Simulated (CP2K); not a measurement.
# SiNH3F2 (SMILES N[SiH](F)F) at GFN2-xTB

Aim: the energy difference between two shapes of SiNH3F2 at GFN2-xTB, from 2 runs. 

The calculation is run with CP2K 2026.2.

5 further runs of the same task are left out: 5 set aside as unsound or not needed.

**1. The system as given**

SiNH3F2: 7 atoms, total charge 0, spin state singlet. SMILES: `N[SiH](F)F`. The coordinates come from a GFN2-xTB relaxation. This is one conformer, not always the lowest.

Bond lengths: N1–Si2 1.698 Å, Si2–F3 1.594 Å, Si2–F4 1.603 Å, N1–H5 1.003 Å, N1–H6 1.006 Å, Si2–H7 1.438 Å. Angles: N1–Si2–F3 105.7°, N1–Si2–F4 114.7°, F3–Si2–F4 102.6°, N1–Si2–H7 114.5°, F3–Si2–H7 111.3°, F4–Si2–H7 107.3°, Si2–N1–H5 122.7°, Si2–N1–H6 121.3°, H5–N1–H6 112.1°.

**2. The energy at GFN2-xTB**

Input file calc.inp:

```
&GLOBAL
   PROJECT_NAME calc
   RUN_TYPE ENERGY
   PRINT_LEVEL MEDIUM
&END

&FORCE_EVAL
   METHOD QUICKSTEP
   &DFT
      CHARGE 0
      MULTIPLICITY 1
      &QS
         METHOD XTB
         EPS_DEFAULT 1.0E-10
         &XTB
            GFN_TYPE TBLITE
            &TBLITE
               METHOD GFN2
            &END
            CHECK_ATOMIC_CHARGES F
         &END
      &END
      # cluster boundary conditions
      &POISSON
         PERIODIC NONE
         POISSON_SOLVER ANALYTIC
      &END
      &SCF
         SCF_GUESS ATOMIC
         EPS_SCF 1.0E-07
         MAX_SCF 150
         ADDED_MOS 4
         &DIAGONALIZATION
            ALGORITHM STANDARD
         &END
         &MIXING
            METHOD DIRECT_P_MIXING
            ALPHA 0.4
         &END
      &END
      &PRINT
         &MOMENTS
            PERIODIC F
            REFERENCE COM
            MAX_MOMENT 1
         &END
         &MO ON
            ENERGIES T
            OCCUPATION_NUMBERS T
            NDIGITS 6
            &EACH
               QS_SCF 0
            &END
            ADD_LAST NUMERIC
         &END
         &HIRSHFELD OFF
         &END
      &END
   &END
   &SUBSYS
      # vacuum box
      &CELL
         ABC [angstrom] 10.5 11.2 10.6
         PERIODIC NONE
      &END
      &COORD
         N     -0.503550     0.920630    -0.181980
         Si     0.410030    -0.495380     0.024460
         F      0.848110    -0.507830     1.557290
         F     -0.424020    -1.857110    -0.110500
         H     -0.958620     1.151190    -1.045790
         H     -0.921340     1.391580     0.602520
         H      1.549400    -0.603080    -0.846010
      &END
      &TOPOLOGY
         &CENTER_COORDINATES
         &END
      &END
   &END
&END
```

The run is started by

```
$ OMP_NUM_THREADS=1 cp2k.psmp -i calc.inp -o calc.out
```

Log, cut to the lines that bear on the results:

```text
CP2K| version string:                                       CP2K version 2026.2
[...]
 GLOBAL| Method name                                                        CP2K
[...]
 GLOBAL| Run type                                                         ENERGY
[...]
                             - Atoms:                                          7
[...]
                             - Spherical basis functions:                     24
[...]
 Number of electrons:                                                         26
[...]
  *** SCF run converged in    19 steps ***
[...]
  Fermi energy:                                                -0.19841947282351
[...]
 TB_DIPOLE| Moment [Debye]         -0.27197429       2.10385532      -1.56573000
 TB_DIPOLE| Derivative [a.u.]       0.00000000       0.00000000       0.00000000
[...]
 ENERGY| Total FORCE_EVAL ( QS ) energy [hartree]            -15.792053483285335
[...]
```

It took 0.45 s on 1 thread of Arm Neoverse N1, shared host; peak memory 0.14 GiB.

**3. The distorted shape at the same level**

Input file qs.inp:

```
&GLOBAL
  PROJECT_NAME qs
  RUN_TYPE ENERGY
  PRINT_LEVEL MEDIUM
&END GLOBAL

&FORCE_EVAL
  METHOD QS
  &DFT
    &QS
      METHOD XTB
      EPS_DEFAULT 1.0E-10
      &XTB
        GFN_TYPE TBLITE
        &TBLITE
          METHOD GFN2
        &END TBLITE
        CHECK_ATOMIC_CHARGES F
      &END XTB
    &END QS
    &POISSON
      PERIODIC NONE
      POISSON_SOLVER ANALYTIC
    &END POISSON
    &SCF
      SCF_GUESS ATOMIC
      EPS_SCF 1.0E-07
      MAX_SCF 150
      ADDED_MOS 4
      &DIAGONALIZATION
        ALGORITHM STANDARD
      &END DIAGONALIZATION
      &MIXING
        METHOD DIRECT_P_MIXING
        ALPHA 0.4
      &END MIXING
    &END SCF
    &PRINT
      &MOMENTS
        PERIODIC F
        REFERENCE COM
        MAX_MOMENT 1
      &END MOMENTS
      &MO ON
        ENERGIES T
        OCCUPATION_NUMBERS T
        NDIGITS 6
        &EACH
          QS_SCF 0
        &END EACH
        ADD_LAST NUMERIC
      &END MO
      &HIRSHFELD OFF
      &END HIRSHFELD
    &END PRINT
  &END DFT
  &SUBSYS
    &CELL
      ABC 10.5 11.3 10.6
      PERIODIC NONE
    &END CELL
    &COORD
      N     -0.461909     0.931047    -0.186483
      Si     0.395775    -0.500400     0.041751
      F      0.843050    -0.517494     1.542187
      F     -0.431284    -1.910716    -0.118657
      H     -0.977436     1.149924    -1.070937
      H     -0.965824     1.384412     0.588821
      H      1.539765    -0.592746    -0.819768
    &END COORD
    &TOPOLOGY
      &CENTER_COORDINATES
      &END CENTER_COORDINATES
    &END TOPOLOGY
  &END SUBSYS
&END FORCE_EVAL
```

The run is started by

```
$ OMP_NUM_THREADS=1 cp2k.psmp -i qs.inp -o qs.out
```

Log, cut to the lines that bear on the results:

```text
CP2K| version string:                                       CP2K version 2026.2
[...]
 GLOBAL| Method name                                                        CP2K
[...]
 GLOBAL| Run type                                                         ENERGY
[...]
                             - Atoms:                                          7
[...]
                             - Spherical basis functions:                     24
[...]
 Number of electrons:                                                         26
[...]
  *** SCF run converged in    18 steps ***
[...]
  Fermi energy:                                                -0.19508943580054
[...]
 TB_DIPOLE| Moment [Debye]         -0.34464404       2.27811625      -1.40590390
 TB_DIPOLE| Derivative [a.u.]       0.00000000       0.00000000       0.00000000
[...]
 ENERGY| Total FORCE_EVAL ( QS ) energy [hartree]            -15.788590083931586
[...]
```

It took 0.44 s on 1 thread of Arm Neoverse N1, shared host; peak memory 0.14 GiB.

**4. What came out**

Level: GFN2-xTB.

| quantity | value |
| --- | --- |
| first shape: total energy | -15.79205 Eh |
| first shape: dipole moment (from atomic charges alone) | 2.64 D |
| first shape: HOMO energy | -11.22 eV |
| first shape: LUMO energy | -4.50 eV |
| first shape: HOMO–LUMO gap | 6.72 eV |
| distorted shape: total energy | -15.78859 Eh |
| distorted shape: dipole moment (from atomic charges alone) | 2.70 D |
| distorted shape: HOMO energy | -11.37 eV |
| distorted shape: LUMO energy | -4.41 eV |
| distorted shape: HOMO–LUMO gap | 6.95 eV |
| energy change with the atoms displaced | 0.094 eV |

In words: With the atoms displaced the energy rises by 0.09 eV (9.1 kJ/mol). The dipole (first shape) comes from point charges on the atoms alone, without atomic dipoles, so it is partial. The dipole (distorted shape) comes from point charges on the atoms alone, without atomic dipoles, so it is partial.
